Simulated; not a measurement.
**Ni, 2 atoms: a relaxation on CPU cores**

The task is to move Ni in a cell of 2 atoms to a minimum of the energy. How long does it take, and what comes out?

Program: development build. Level of theory: DFT, PBE, PAW, task relax. These are calculated values, not measurements.

**1. Starting point**

The structure is orthorhombic, space group Pmmm (No. 47). Conventional cell: a = 10.000 Å, b = 10.300 Å, c = 10.700 Å, α = 90.00°, β = 90.00°, γ = 90.00°. Around Ni (site symmetry mm2) lie 1 Ni at 2.20 Å.

Coordinates:

```
Ni
1.0
    10.00000    0.00000    0.00000
     0.00000   10.30000    0.00000
     0.00000    0.00000   10.70000
Ni
2
Direct
  0.50000 0.50000 0.39720
  0.50000 0.50000 0.60280
```

**2. Running it**

Contents of input.yaml:

```yaml
crystal:
  lattice:
    - [10.0, 0.0, 0.0]
    - [0.0, 10.3, 0.0]
    - [0.0, 0.0, 10.7]
  atoms:
    - { symbol: Ni, position: [0.5, 0.5, 0.397196], spin: 1 }
    - { symbol: Ni, position: [0.5, 0.5, 0.602804], spin: 1 }
hamiltonian:
  xc: pbe
  pseudopotentials: { kind: paw }
  dispersion: none
magnetization:
  spin_polarized: true
relax: {}
scf:
  occupations: { method: fermi_dirac, width: "0.1 eV" }
  lower_state_search: standard
kpoints:
  mp_grid: { grid: [1, 1, 1] }
```

Run with:

```console
$ dft run input.yaml --threads 4 --max-ram=10GiB --backend cpu --events-out ev
```

The run wrote its events to ev, one JSON record a line, each with the seconds since the start. Shown abridged and rounded, without the events on hardware, phases and memory, routine notices, empty fields, tables of k points and occupations, and bookkeeping fields. The stream was stored slimmed: long arrays are kept only as their count, sum of squares and largest size, and of events that repeat many times not all were kept.

ev, shortened:

```text
{"event":"step_started","wall_s":0.168,"data":{"kind":"relax"}}
{"event":"scf_started","wall_s":0.272,"data":{"index":0,"role":"production"}}
[...]
{"event":"density_extrapolation","wall_s":9.589,"data":{"scheme":"transplant","delta_rho_rms_e_ang3":0.008924,"sad_shift_rms_e_ang3":0.02335,"n_densities":0,"n_orbital_sets":0}}
{"event":"scf_started","wall_s":9.591,"data":{"index":1,"role":"production"}}
[... left out: 1 scf_done ...]
[...]
{"event":"density_extrapolation","wall_s":14.217,"data":{"scheme":"transplant","delta_rho_rms_e_ang3":0.009232,"sad_shift_rms_e_ang3":0.02734,"n_densities":0,"n_orbital_sets":0}}
[... left out: 1 scf_started, 1 scf_done ...]
[...]
[... left out: 1 density_extrapolation, 1 scf_started, 1 scf_done ...]
[...]
[... left out: 1 density_extrapolation, 1 scf_started, 1 scf_done ...]
[...]
{"event":"nscf","wall_s":30.115,"data":{"n_k":1,"n_bands":23,"n_guard_bands":0,"n_alloc":2,"k_batch":1}}
{"event":"finished","wall_s":32.329,"data":{"n_iterations":6,"converged":true,"free_energy_ev":-11672.762,"memory":{"peak_rss_gib":2.123901},"forces_ev_ang":[[0.0,0.0,0.0007634],[0.0,0.0,-0.0007634]]}}
{"event":"step_finished","wall_s":32.335,"data":{"kind":"relax"}}
{"event":"step_started","wall_s":32.335,"data":{"kind":"adjacent_minimum_relaxation"}}
[... left out: 3 scf_started, 2 scf_done ...]
[...]
[... left out: 1 scf_started, 1 scf_done ...]
[...]
[... left out: 1 density_extrapolation, 1 scf_started, 1 scf_done ...]
[...]
{"event":"density_extrapolation","wall_s":167.699,"data":{"scheme":"transplant","delta_rho_rms_e_ang3":0.01012,"sad_shift_rms_e_ang3":0.0003501,"n_densities":0,"n_orbital_sets":0}}
[... left out: 1 scf_started, 1 scf_done ...]
[...]
{"event":"nscf","wall_s":171.991,"data":{"n_k":1,"n_bands":23,"n_guard_bands":0,"n_alloc":2,"k_batch":1}}
{"event":"finished","wall_s":173.598,"data":{"n_iterations":7,"converged":true,"free_energy_ev":-11672.765199,"memory":{"peak_rss_gib":2.168823},"forces_ev_ang":[[-6.974e-07,3.143e-08,-0.000248],[-9.285e-07,-8.56e-08,0.000104]]}}
{"event":"step_finished","wall_s":173.606,"data":{"kind":"adjacent_minimum_relaxation"}}
{"event":"step_started","wall_s":173.606,"data":{"kind":"adjacent_minimum_relaxation"}}
[... left out: 1 scf_started ...]
[...]
{"event":"scf_started","wall_s":208.253,"data":{"index":12,"role":"production"}}
[... left out: 1 scf_iter ...]
[...]
{"event":"finished","wall_s":219.370,"data":{"n_iterations":7,"converged":true,"free_energy_ev":-11672.765199,"memory":{"peak_rss_gib":2.362793},"forces_ev_ang":[[-6.974e-07,3.143e-08,-0.000248],[-9.285e-07,-8.56e-08,0.000104]]}}
{"event":"step_finished","wall_s":219.379,"data":{"kind":"adjacent_minimum_relaxation"}}
```

It took 3.7 min on 4 threads of Arm Neoverse V2 (Grace), shared host; peak memory 2.4 GiB. 

**3. Derived from the events**

Where the time went, from the events:

```csv
stage,seconds,share (%)
start-up,0.27,0
first SCF,9.1,4
all after it,210,96
```

The relaxation steps:

```csv
step,energy change (eV),largest force (eV/Å),seconds
1,0.0000,0.9950,9.4
2,-0.0443,0.5488,14
3,-0.0584,0.1608,19
4,-0.0594,0.0204,25
5,-0.0594,0.0008,30
6,-0.0626,0.0251,160
7,-0.0626,0.0100,170
8,-0.0626,0.0002,170
```

**4. Outcome**

| quantity | value |
| --- | --- |
| free energy | -11672.7652 eV (-5836.3826 eV/atom) |
| electrons solved for | 36 |
| SCF passes in all | 105 |
| total and absolute magnetisation | 2.00, 2.24 μB |
| site moments | Ni +0.97 μB |
| largest force | 0.000 eV/Å |
| energy from the first step to the last | -31.3 meV/atom (a search of other states lies between) |
| wall time | 3.7 min (4 threads of Arm Neoverse V2 (Grace), shared host) |

In words: Of the time up to the last event, 96 % went to the work after the first SCF. The state found has moments that add up almost wholly. Another start could end lower. The largest force went from 0.995 to 0.000 eV/Å over 8 steps. 
